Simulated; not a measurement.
# AcAs (zincblende): from the first guess to the electronic structure

Aim: bring AcAs (zincblende) to zero pressure, then compute its bands, density of states and charges. The start comes from a prototype table, not from a measured structure.

Program: an electronic-structure code. Level of theory: DFT PBE, scalar-relativistic, plane waves, PAW. These are calculated values, not measurements.

3 further runs of the same task are left out: 1 that didn't finish, 2 set aside as unsound or not needed.

## (1) The structure to begin with

Symmetry: F-43m, No. 216, cubic system. The conventional cell has a = 7.425 Å, b = 7.425 Å, c = 7.425 Å, α = 90.00°, β = 90.00°, γ = 90.00°. Ac (site symmetry -43m) has 4 As at 3.21 Å as nearest neighbours. As (site symmetry -43m) has 4 Ac at 3.21 Å as nearest neighbours.

As a file:

```xyz
2
Lattice="0.0000 3.7123 3.7123 3.7123 0.0000 3.7123 3.7123 3.7123 0.0000" Properties=species:S:1:pos:R:3 pbc="T T T"
Ac    0.0000    0.0000    0.0000
As    1.8562    1.8562    1.8562
```

## (2) The first run (PBE, 4×4×4 mesh)

The input, input.yaml:

```yaml
crystal:
  lattice:
    - [0.0, 3.7123115573, 3.7123115573]
    - [3.7123115573, 0.0, 3.7123115573]
    - [3.7123115573, 3.7123115573, 0.0]
  atoms:
    - { symbol: Ac, position: [0.0, 0.0, 0.0] }
    - { symbol: As, position: [0.25, 0.25, 0.25] }
basis:
  ecutwfc: 600
  ecutrho_ratio: 5
kpoints:
  mp_grid: { grid: [4, 4, 4] }
hamiltonian:
  xc: pbe
scf:
  occupations: { method: gaussian, width: 0.05 }
output:
  forces: true
  stress: true
  eigenvalues: true
```

Run with:

```bash
$ dft run input.yaml --threads 2 --pin off --max-ram 3072MiB --backend cpu --events-out ev --progress --plain --runs-dir out
```

Output, cut to the lines that bear on the results:

```text
Warning: RAYON_NUM_THREADS=2 ignored (pool sized by the plan → 2); use --threads N
[...]
Pseudopotentials: kind: paw
Pseudopotential: Ac, paw, valence charge 21, recommended cutoff 590 eV (normal), Ac.paw
Pseudopotential: As, paw, valence charge 15, recommended cutoff 420 eV (normal), As.paw
Functional definition: PBE
[...]
Crystal: 2 atoms, lattice volume = 102.321 Å³
Basis set: ecut = 600 eV, 3479 PW (Γ), exchange–correlation on 96×96×96 points (8 copies of the dense FFT grid, shifted against one another)
Bands: 22, of which v1, the nominal top of the filled ones, is band 18 counted from 1 (17 counted from 0)
Symmetry: 24 space group operations
Space group: F-43m (ITA 216), of the structure as read, at distance tolerance 4.7e-5 Å
k-points: 8 of 64 (time reversal used)
[...]
SCF iter   1: F=—  HF=-20893.229229 eV  |F-HF|=—  |Δ(HF+E_count)|=         —  Δρ=3.56e-2  dr2=1.87e0  ethr=3.10e-3  ⟨swp⟩=10.5  Hψ=1135  notcnv=0
[...]
SCF iter   7: F=-20892.569694 eV  HF=-20892.569694 eV  |F-HF|=2.98e-8  |Δ(HF+E_count)|=   5.95e-6  Δρ=1.03e-5  dr2=8.14e-8  ethr=2.78e-10  ⟨swp⟩=9.9  Hψ=1331  notcnv=0
[...]
SCF converged after 7 iterations
Free energy (F): -20892.569694 eV
[...]
E sigma→0 (E₀):  -20892.569694 eV
Fermi energy:    6.152159 eV
[...]
--- Forces (eV/Å), atoms counted from 1 ---
  atom   1  Ac     0.00000000     0.00000000     0.00000000
  atom   2  As    -0.00000000     0.00000000    -0.00000000
[...]
--- Stress (GPa, compression-positive) ---
       -4.350933       0.000000      -0.000000
        0.000000      -4.350933       0.000000
       -0.000000       0.000000      -4.350933
  P = ⅓ Tr σ = -4.3509 GPa (-43.509 kbar)
--- Band table (eV; the first three rows and the last of 8) ---
  k-point 0: bands = ["-68.8148", "-68.8148", "-68.8045", "-68.8045", "-68.8045", "-29.4968", "-27.7708", "-27.7708", "-27.7708", "-27.7670", "-27.7670", "-9.1024", "-9.1024", "-9.1024", "-3.0971", "4.8271", "4.8271", "4.8271", "6.6294", "8.6676", "8.6676", "10.0963"]
[...]
```

Run time: 2.1 s. Hardware: 2 threads of Arm Neoverse V1, shared host; peak memory 0.48 GiB.

Read off: volume 51.160 Å³/atom, pressure -4.35 GPa, mesh gap 0.96 eV.

## (3) Stepping to 49.676 Å³/atom (PBE, 4×4×4 mesh)

input.yaml, as its differences from that of step 2:

```diff
@@ -2,5 +2,5 @@
   lattice:
-    - [0.0, 3.7123115573, 3.7123115573]
-    - [3.7123115573, 0.0, 3.7123115573]
-    - [3.7123115573, 3.7123115573, 0.0]
+    - [0.0, 3.676065433, 3.676065433]
+    - [3.676065433, 0.0, 3.676065433]
+    - [3.676065433, 3.676065433, 0.0]
   atoms:
```

Run with:

```bash
$ dft run input.yaml --threads 2 --pin off --max-ram 3072MiB --backend cpu --events-out ev --progress --plain --runs-dir out
```

Output, cut to the lines that bear on the results:

```text
Warning: RAYON_NUM_THREADS=2 ignored (pool sized by the plan → 2); use --threads N
[...]
[... 4 set-up lines as earlier in the session ...]
[...]
Crystal: 2 atoms, lattice volume = 99.353 Å³
Basis set: ecut = 600 eV, 3287 PW (Γ), exchange–correlation on 96×96×96 points (8 copies of the dense FFT grid, shifted against one another)
Bands: 22, of which v1, the nominal top of the filled ones, is band 18 counted from 1 (17 counted from 0)
[... 1 set-up line as earlier in the session ...]
Space group: F-43m (ITA 216), of the structure as read, at distance tolerance 4.6e-5 Å
k-points: 8 of 64 (time reversal used)
[...]
SCF iter   1: F=—  HF=-20893.312016 eV  |F-HF|=—  |Δ(HF+E_count)|=         —  Δρ=3.61e-2  dr2=1.87e0  ethr=3.10e-3  ⟨swp⟩=10.5  Hψ=1101  notcnv=0
[...]
SCF iter   7: F=-20892.644812 eV  HF=-20892.644812 eV  |F-HF|=3.32e-8  |Δ(HF+E_count)|=   4.55e-6  Δρ=9.98e-6  dr2=7.29e-8  ethr=2.78e-10  ⟨swp⟩=10.4  Hψ=1283  notcnv=0
[...]
SCF converged after 7 iterations
Free energy (F): -20892.644812 eV
[...]
E sigma→0 (E₀):  -20892.644812 eV
Fermi energy:    6.443366 eV
[...]
--- Forces (eV/Å), atoms counted from 1 ---
  atom   1  Ac     0.00000000    -0.00000000    -0.00000000
  atom   2  As    -0.00000000     0.00000000     0.00000000
[...]
--- Stress (GPa, compression-positive) ---
       -3.741385      -0.000000      -0.000000
        0.000000      -3.741385       0.000000
       -0.000000       0.000000      -3.741385
  P = ⅓ Tr σ = -3.7414 GPa (-37.414 kbar)
--- Band table (eV; the first three rows and the last of 8) ---
  k-point 0: bands = ["-68.4304", "-68.4304", "-68.4201", "-68.4201", "-68.4201", "-29.1255", "-27.4903", "-27.4903", "-27.4903", "-27.4860", "-27.4860", "-8.7454", "-8.7454", "-8.7454", "-2.8789", "5.0526", "5.0526", "5.0526", "6.9355", "8.9855", "8.9855", "10.4217"]
[...]
```

Wall time 2.1 s (2 threads of Arm Neoverse V1, shared host); peak memory 0.48 GiB.

Read off: volume 49.676 Å³/atom, pressure -3.74 GPa, gap on the mesh 0.99 eV.

## (4) Next volume: 47.193 Å³/atom (PBE, 4×4×4 mesh)

input.yaml, as its differences from that of step 3:

```diff
@@ -2,5 +2,5 @@
   lattice:
-    - [0.0, 3.676065433, 3.676065433]
-    - [3.676065433, 0.0, 3.676065433]
-    - [3.676065433, 3.676065433, 0.0]
+    - [0.0, 3.6137472002, 3.6137472002]
+    - [3.6137472002, 0.0, 3.6137472002]
+    - [3.6137472002, 3.6137472002, 0.0]
   atoms:
```

Run with:

```bash
$ dft run input.yaml --threads 2 --pin off --max-ram 3072MiB --backend cpu --events-out ev --progress --plain --runs-dir out
```

Output, cut to the lines that bear on the results:

```text
Warning: RAYON_NUM_THREADS=2 ignored (pool sized by the plan → 2); use --threads N
[...]
[... 4 set-up lines as earlier in the session ...]
[...]
Crystal: 2 atoms, lattice volume = 94.385 Å³
Basis set: ecut = 600 eV, 3143 PW (Γ), exchange–correlation on 96×96×96 points (8 copies of the dense FFT grid, shifted against one another)
Bands: 22, of which v1, the nominal top of the filled ones, is band 18 counted from 1 (17 counted from 0)
[... 2 set-up lines as earlier in the session ...]
k-points: 8 of 64 (time reversal used)
[...]
SCF iter   1: F=—  HF=-20893.423384 eV  |F-HF|=—  |Δ(HF+E_count)|=         —  Δρ=3.72e-2  dr2=1.87e0  ethr=3.10e-3  ⟨swp⟩=10.2  Hψ=1071  notcnv=0
[...]
SCF iter   7: F=-20892.741847 eV  HF=-20892.741847 eV  |F-HF|=4.52e-8  |Δ(HF+E_count)|=   3.56e-6  Δρ=9.70e-6  dr2=5.34e-8  ethr=2.78e-10  ⟨swp⟩=10.0  Hψ=1255  notcnv=0
[...]
SCF converged after 7 iterations
Free energy (F): -20892.741847 eV
[...]
E sigma→0 (E₀):  -20892.741847 eV
Fermi energy:    6.970143 eV
[...]
--- Forces (eV/Å), atoms counted from 1 ---
  atom   1  Ac     0.00000000    -0.00000000     0.00000000
  atom   2  As    -0.00000000     0.00000000    -0.00000000
[...]
--- Stress (GPa, compression-positive) ---
       -2.457049       0.000000      -0.000000
        0.000000      -2.457049       0.000000
       -0.000000       0.000000      -2.457049
  P = ⅓ Tr σ = -2.4570 GPa (-24.570 kbar)
--- Band table (eV; the first three rows and the last of 8) ---
  k-point 0: bands = ["-67.7408", "-67.7408", "-67.7307", "-67.7307", "-67.7307", "-28.4609", "-26.9869", "-26.9869", "-26.9869", "-26.9819", "-26.9819", "-8.1069", "-8.1069", "-8.1069", "-2.4851", "5.4607", "5.4607", "5.4607", "7.4852", "9.5559", "9.5559", "11.0026"]
[...]
```

Wall time 1.9 s (2 threads of Arm Neoverse V1, shared host); peak memory 0.45 GiB.

In short: volume 47.193 Å³/atom, pressure -2.46 GPa, mesh gap 1.03 eV.

## (5) Next volume: 44.833 Å³/atom (PBE, 4×4×4 mesh)

input.yaml, as its differences from that of step 4:

```diff
@@ -2,5 +2,5 @@
   lattice:
-    - [0.0, 3.6137472002, 3.6137472002]
-    - [3.6137472002, 0.0, 3.6137472002]
-    - [3.6137472002, 3.6137472002, 0.0]
+    - [0.0, 3.5524854128, 3.5524854128]
+    - [3.5524854128, 0.0, 3.5524854128]
+    - [3.5524854128, 3.5524854128, 0.0]
   atoms:
```

Run with:

```bash
$ dft run input.yaml --threads 2 --pin off --max-ram 3072MiB --backend cpu --events-out ev --progress --plain --runs-dir out
```

Output, cut to the lines that bear on the results:

```text
Warning: RAYON_NUM_THREADS=2 ignored (pool sized by the plan → 2); use --threads N
[...]
[... 4 set-up lines as earlier in the session ...]
[...]
Crystal: 2 atoms, lattice volume = 89.666 Å³
Basis set: ecut = 600 eV, 2975 PW (Γ), exchange–correlation on 90×90×90 points (8 copies of the dense FFT grid, shifted against one another)
Bands: 22, of which v1, the nominal top of the filled ones, is band 18 counted from 1 (17 counted from 0)
[... 1 set-up line as earlier in the session ...]
Space group: F-43m (ITA 216), of the structure as read, at distance tolerance 4.5e-5 Å
k-points: 8 of 64 (time reversal used)
[...]
SCF iter   1: F=—  HF=-20893.488109 eV  |F-HF|=—  |Δ(HF+E_count)|=         —  Δρ=3.84e-2  dr2=1.88e0  ethr=3.10e-3  ⟨swp⟩=10.5  Hψ=1084  notcnv=0
[...]
SCF iter   7: F=-20892.791663 eV  HF=-20892.791663 eV  |F-HF|=4.85e-8  |Δ(HF+E_count)|=   3.08e-6  Δρ=9.98e-6  dr2=5.32e-8  ethr=2.78e-10  ⟨swp⟩=9.2  Hψ=1225  notcnv=0
[...]
SCF converged after 7 iterations
Free energy (F): -20892.791663 eV
[...]
E sigma→0 (E₀):  -20892.791663 eV
Fermi energy:    7.522145 eV
[...]
--- Forces (eV/Å), atoms counted from 1 ---
  atom   1  Ac     0.00000000     0.00000000     0.00000000
  atom   2  As    -0.00000000     0.00000000     0.00000000
[...]
--- Stress (GPa, compression-positive) ---
       -0.854499      -0.000000      -0.000000
        0.000000      -0.854499       0.000000
       -0.000000       0.000000      -0.854499
  P = ⅓ Tr σ = -0.8545 GPa (-8.545 kbar)
--- Band table (eV; the first three rows and the last of 8) ---
  k-point 0: bands = ["-67.0261", "-67.0261", "-67.0161", "-67.0161", "-67.0161", "-27.7743", "-26.4651", "-26.4651", "-26.4651", "-26.4592", "-26.4592", "-7.4479", "-7.4479", "-7.4479", "-2.0730", "5.8889", "5.8889", "5.8889", "8.0561", "10.1481", "10.1481", "11.6017"]
[...]
```

Run time: 1.8 s. Hardware: 2 threads of Arm Neoverse V1, shared host; peak memory 0.44 GiB.

In short: volume 44.833 Å³/atom, pressure -0.85 GPa, gap on the mesh 1.07 eV.

## (6) Next volume: 43.806 Å³/atom (PBE, 4×4×4 mesh)

input.yaml, as its differences from that of step 5:

```diff
@@ -2,5 +2,5 @@
   lattice:
-    - [0.0, 3.5524854128, 3.5524854128]
-    - [3.5524854128, 0.0, 3.5524854128]
-    - [3.5524854128, 3.5524854128, 0.0]
+    - [0.0, 3.5251517455, 3.5251517455]
+    - [3.5251517455, 0.0, 3.5251517455]
+    - [3.5251517455, 3.5251517455, 0.0]
   atoms:
```

Run with:

```bash
$ dft run input.yaml --threads 2 --pin off --max-ram 3072MiB --backend cpu --events-out ev --progress --plain --runs-dir out
```

Output:

```text
Warning: RAYON_NUM_THREADS=2 ignored (pool sized by the plan → 2); use --threads N
Engine: dft, aarch64-unknown-linux-gnu
[... 4 set-up lines as earlier in the session ...]
  parameter kappa = 0.804
  parameter beta = 0.06672455060314922
  exchange = pbe_x(kappa = kappa, mu = beta*pi^2/3)
  correlation = pbe_c(beta = beta)
Crystal: 2 atoms, lattice volume = 87.612 Å³
Basis set: ecut = 600 eV, 2891 PW (Γ), exchange–correlation on 90×90×90 points (8 copies of the dense FFT grid, shifted against one another)
Bands: 22, of which v1, the nominal top of the filled ones, is band 18 counted from 1 (17 counted from 0)
[... 1 set-up line as earlier in the session ...]
Space group: F-43m (ITA 216), of the structure as read, at distance tolerance 4.4e-5 Å
k-points: 8 of 64 (time reversal used)
Non-local potential: Ac, projectors of the file, l = 0: 3, l = 1: 3, l = 2: 3, l = 3: 3
Non-local potential: As, projectors of the file, l = 0: 2, l = 1: 2, l = 2: 3, l = 3: 1
PAW form: soft (Blöchl's): semilocal exchange-correlation on the pseudo side does not see the compensation charge
PAW one-centre angular grid: Ac, 590 points (default); XC on 64 Gauss nodes
PAW one-centre angular grid: As, 590 points (default); XC on 64 Gauss nodes
Initial density: superposition of atomic densities (chi_scale 0.1, normalization cell, long waves kept (reshape's long-wave potential 0.00 eV rms))
Initial wavefunctions: pseudopotential atomic-orbital guess
Functional: x = pbe(κ = 0.804, μ = 0.2195149727645171), c = pbe(β = 0.06672455060314922)
SCF iter   1: F=—  HF=-20893.500582 eV  |F-HF|=—  |Δ(HF+E_count)|=         —  Δρ=3.89e-2  dr2=1.89e0  ethr=3.10e-3  ⟨swp⟩=10.1  Hψ=1057  notcnv=0
preconditioner: auto → none  [insulator: Δε(μ)=1.033 eV  Ē_g=5.664 eV  σ=0.050 eV  W_gap=1.00  n_scr=14 (ndim 8)  ℏωp=11.2 eV  f_vac=0.021  D(μ)=0.00/eV (n_scr^D=0)  ε∞_Penn≈4.9]
SCF iter   2: F=—  HF=-20892.863428 eV  |F-HF|=—  |Δ(HF+E_count)|=   6.37e-1  Δρ=1.53e-2  dr2=2.83e-1  ethr=3.10e-3  ⟨swp⟩=4.5  Hψ=428  notcnv=0
SCF iter   3: F=—  HF=-20892.803956 eV  |F-HF|=—  |Δ(HF+E_count)|=   5.95e-2  Δρ=6.91e-3  dr2=4.26e-2  ethr=7.87e-4  ⟨swp⟩=3.0  Hψ=266  notcnv=0
SCF iter   4: F=—  HF=-20892.796645 eV  |F-HF|=—  |Δ(HF+E_count)|=   7.31e-3  Δρ=1.42e-3  dr2=1.85e-3  ethr=1.18e-4  ⟨swp⟩=4.0  Hψ=390  notcnv=0
SCF iter   5: F=—  HF=-20892.797223 eV  |F-HF|=—  |Δ(HF+E_count)|=   5.78e-4  Δρ=2.93e-4  dr2=4.27e-5  ethr=5.13e-6  ⟨swp⟩=2.0  Hψ=272  notcnv=0
SCF iter   6: F=—  HF=-20892.797332 eV  |F-HF|=—  |Δ(HF+E_count)|=   1.09e-4  Δρ=1.01e-4  dr2=4.55e-6  ethr=1.19e-7  ⟨swp⟩=2.0  Hψ=272  notcnv=0
SCF iter   7: F=-20892.797335 eV  HF=-20892.797335 eV  |F-HF|=4.19e-8  |Δ(HF+E_count)|=   3.05e-6  Δρ=1.03e-5  dr2=5.37e-8  ethr=2.78e-10  ⟨swp⟩=8.8  Hψ=1212  notcnv=0
SCF 1 converged in 7 iterations: F = -20892.797335 eV  dr2 = 5.37e-8
SCF converged after 7 iterations
Free energy (F): -20892.797335 eV
Harris-Foulkes:  -20892.797335 eV  (|F-HF|=4.19e-8)
Internal energy: -20892.797335 eV  (E = F + TS)
E sigma→0 (E₀):  -20892.797335 eV
Fermi energy:    7.780006 eV
--- Per-component energies (eV) ---
  E_band       = -992.418389
  E_kinetic    = 498.909464
  E_local      = -6123.812958  (includes V_loc(G=0)·N_el)
  E_nonlocal   = -39.995280
  E_hartree    = 2589.439353
  E_xc         = -696.943575
  E_vxc        = -301.380928  (∫ρ·V_xc dr)
  E_paw        = -13486.185299  (= ΣΔE_a)
  E_vpaw       = -205.009356  (= ΣTr[D̂ρ^β])
  E_aug_tail   = 0.000662  (compensation charges beyond the density's cutoff)
  E_ewald      = -3634.209703
  E_smearing   = -0.000000  (= −TS)
  E_closure    = 0.000000  (closes the sum)
  Σ components = -20892.797335   (vs F -20892.797335, Δ=0.00e0)
--- Forces (eV/Å), atoms counted from 1 ---
  atom   1  Ac     0.00000000     0.00000000     0.00000000
  atom   2  As    -0.00000000     0.00000000    -0.00000000
  max |Σ_I F_I| component: 1.85e-16 eV/Å
--- Stress (GPa, compression-positive) ---
       -0.014150      -0.000000      -0.000000
        0.000000      -0.014150       0.000000
       -0.000000       0.000000      -0.014150
  P = ⅓ Tr σ = -0.0141 GPa (-0.141 kbar)
--- Band table (eV; the first three rows and the last of 8) ---
  k-point 0: bands = ["-66.6948", "-66.6948", "-66.6850", "-66.6850", "-66.6850", "-27.4568", "-26.2231", "-26.2231", "-26.2231", "-26.2168", "-26.2168", "-7.1433", "-7.1433", "-7.1433", "-1.8802", "6.0893", "6.0893", "6.0893", "8.3211", "10.4230", "10.4230", "11.8786"]
  k-point 1: bands = ["-66.6948", "-66.6948", "-66.6850", "-66.6850", "-66.6850", "-27.4555", "-26.2231", "-26.2231", "-26.2213", "-26.2168", "-26.2168", "-7.3138", "-7.1615", "-7.1615", "-1.5720", "5.7447", "6.2917", "6.2917", "9.6942", "10.1531", "10.1531", "11.7023"]
  k-point 2: bands = ["-66.6948", "-66.6948", "-66.6850", "-66.6850", "-66.6850", "-27.4543", "-26.2230", "-26.2230", "-26.2195", "-26.2168", "-26.2168", "-7.4687", "-7.1795", "-7.1795", "-1.2976", "5.9405", "6.4579", "6.4579", "10.1310", "10.5469", "10.7298", "10.7298"]
  k-point 7: bands = ["-66.6948", "-66.6948", "-66.6850", "-66.6850", "-66.6850", "-27.4535", "-26.2230", "-26.2229", "-26.2183", "-26.2168", "-26.2168", "-7.4525", "-7.2748", "-7.2337", "-1.0782", "5.9257", "6.1980", "7.2348", "8.7122", "10.1344", "11.2399", "11.4743"]
```

Wall time 1.8 s (2 threads of Arm Neoverse V1, shared host); peak memory 0.44 GiB.

Result: volume 43.806 Å³/atom, pressure -0.01 GPa, mesh gap 1.09 eV.

## (7) The same volume on a finer mesh

input.yaml, as its differences from that of step 6:

```diff
@@ -12,3 +12,3 @@
 kpoints:
-  mp_grid: { grid: [4, 4, 4] }
+  mp_grid: { grid: [6, 6, 6] }
 hamiltonian:
```

Run with:

```bash
$ dft run input.yaml --threads 2 --pin off --max-ram 3072MiB --backend cpu --events-out ev --progress --plain --runs-dir out
```

Output, cut to the lines that bear on the results:

```text
Warning: RAYON_NUM_THREADS=2 ignored (pool sized by the plan → 2); use --threads N
[...]
[... 4 set-up lines as earlier in the session ...]
[...]
Crystal: 2 atoms, lattice volume = 87.612 Å³
Basis set: ecut = 600 eV, 2891 PW (Γ), exchange–correlation on 90×90×90 points (8 copies of the dense FFT grid, shifted against one another)
Bands: 22, of which v1, the nominal top of the filled ones, is band 18 counted from 1 (17 counted from 0)
[... 2 set-up lines as earlier in the session ...]
k-points: 16 of 216 (time reversal used)
[...]
SCF iter   1: F=—  HF=-20893.498598 eV  |F-HF|=—  |Δ(HF+E_count)|=         —  Δρ=3.89e-2  dr2=1.89e0  ethr=3.10e-3  ⟨swp⟩=10.8  Hψ=2264  notcnv=0
[...]
SCF iter   7: F=-20892.796011 eV  HF=-20892.796011 eV  |F-HF|=5.03e-8  |Δ(HF+E_count)|=   2.85e-6  Δρ=9.67e-6  dr2=4.68e-8  ethr=2.78e-10  ⟨swp⟩=8.4  Hψ=2474  notcnv=0
[...]
SCF converged after 7 iterations
Free energy (F): -20892.796011 eV
[...]
E sigma→0 (E₀):  -20892.796011 eV
Fermi energy:    7.779165 eV
[...]
--- Forces (eV/Å), atoms counted from 1 ---
  atom   1  Ac     0.00000000     0.00000000     0.00000000
  atom   2  As    -0.00000000     0.00000000     0.00000000
[...]
--- Stress (GPa, compression-positive) ---
        0.022501       0.000000       0.000000
        0.000000       0.022501       0.000000
       -0.000000       0.000000       0.022501
  P = ⅓ Tr σ = 0.0225 GPa (0.225 kbar)
--- Band table (eV; the first three rows and the last of 16) ---
  k-point 0: bands = ["-66.6956", "-66.6956", "-66.6858", "-66.6858", "-66.6858", "-27.4584", "-26.2216", "-26.2216", "-26.2216", "-26.2153", "-26.2153", "-7.1448", "-7.1448", "-7.1448", "-1.8794", "6.0894", "6.0894", "6.0894", "8.3208", "10.4222", "10.4222", "11.8778"]
[...]
```

Run time: 3 s. Hardware: 2 threads of Arm Neoverse V1, shared host; peak memory 0.47 GiB.

This gives: volume 43.806 Å³/atom, pressure 0.02 GPa, mesh gap 1.09 eV.

## (8) Stepping to 43.981 Å³/atom

input.yaml, as its differences from that of step 7:

```diff
@@ -2,5 +2,5 @@
   lattice:
-    - [0.0, 3.5251517455, 3.5251517455]
-    - [3.5251517455, 0.0, 3.5251517455]
-    - [3.5251517455, 3.5251517455, 0.0]
+    - [0.0, 3.5298456948, 3.5298456948]
+    - [3.5298456948, 0.0, 3.5298456948]
+    - [3.5298456948, 3.5298456948, 0.0]
   atoms:
```

Run with:

```bash
$ dft run input.yaml --threads 2 --pin off --max-ram 3072MiB --backend cpu --events-out ev --progress --plain --runs-dir out
```

Output, cut to the lines that bear on the results:

```text
Warning: RAYON_NUM_THREADS=2 ignored (pool sized by the plan → 2); use --threads N
[...]
[... 4 set-up lines as earlier in the session ...]
[...]
Crystal: 2 atoms, lattice volume = 87.962 Å³
Basis set: ecut = 600 eV, 2891 PW (Γ), exchange–correlation on 90×90×90 points (8 copies of the dense FFT grid, shifted against one another)
Bands: 22, of which v1, the nominal top of the filled ones, is band 18 counted from 1 (17 counted from 0)
[... 2 set-up lines as earlier in the session ...]
k-points: 16 of 216 (time reversal used)
[...]
SCF iter   1: F=—  HF=-20893.497322 eV  |F-HF|=—  |Δ(HF+E_count)|=         —  Δρ=3.88e-2  dr2=1.88e0  ethr=3.10e-3  ⟨swp⟩=10.8  Hψ=2273  notcnv=0
[...]
SCF iter   7: F=-20892.795894 eV  HF=-20892.795894 eV  |F-HF|=5.03e-8  |Δ(HF+E_count)|=   2.87e-6  Δρ=9.68e-6  dr2=4.68e-8  ethr=2.78e-10  ⟨swp⟩=8.4  Hψ=2477  notcnv=0
[...]
SCF converged after 7 iterations
Free energy (F): -20892.795894 eV
[...]
E sigma→0 (E₀):  -20892.795894 eV
Fermi energy:    7.734282 eV
[...]
--- Forces (eV/Å), atoms counted from 1 ---
  atom   1  Ac     0.00000000    -0.00000000    -0.00000000
  atom   2  As    -0.00000000     0.00000000    -0.00000000
[...]
--- Stress (GPa, compression-positive) ---
       -0.128927      -0.000000      -0.000000
        0.000000      -0.128927       0.000000
       -0.000000       0.000000      -0.128927
  P = ⅓ Tr σ = -0.1289 GPa (-1.289 kbar)
--- Band table (eV; the first three rows and the last of 16) ---
  k-point 0: bands = ["-66.7530", "-66.7530", "-66.7432", "-66.7432", "-66.7432", "-27.5134", "-26.2637", "-26.2637", "-26.2637", "-26.2574", "-26.2574", "-7.1976", "-7.1976", "-7.1976", "-1.9130", "6.0546", "6.0546", "6.0546", "8.2748", "10.3745", "10.3745", "11.8298"]
[...]
```

Run time: 3 s. Hardware: 2 threads of Arm Neoverse V1, shared host; peak memory 0.45 GiB.

Result: volume 43.981 Å³/atom, pressure -0.13 GPa, mesh gap 1.09 eV.

(Continued in part 2 of 2.)
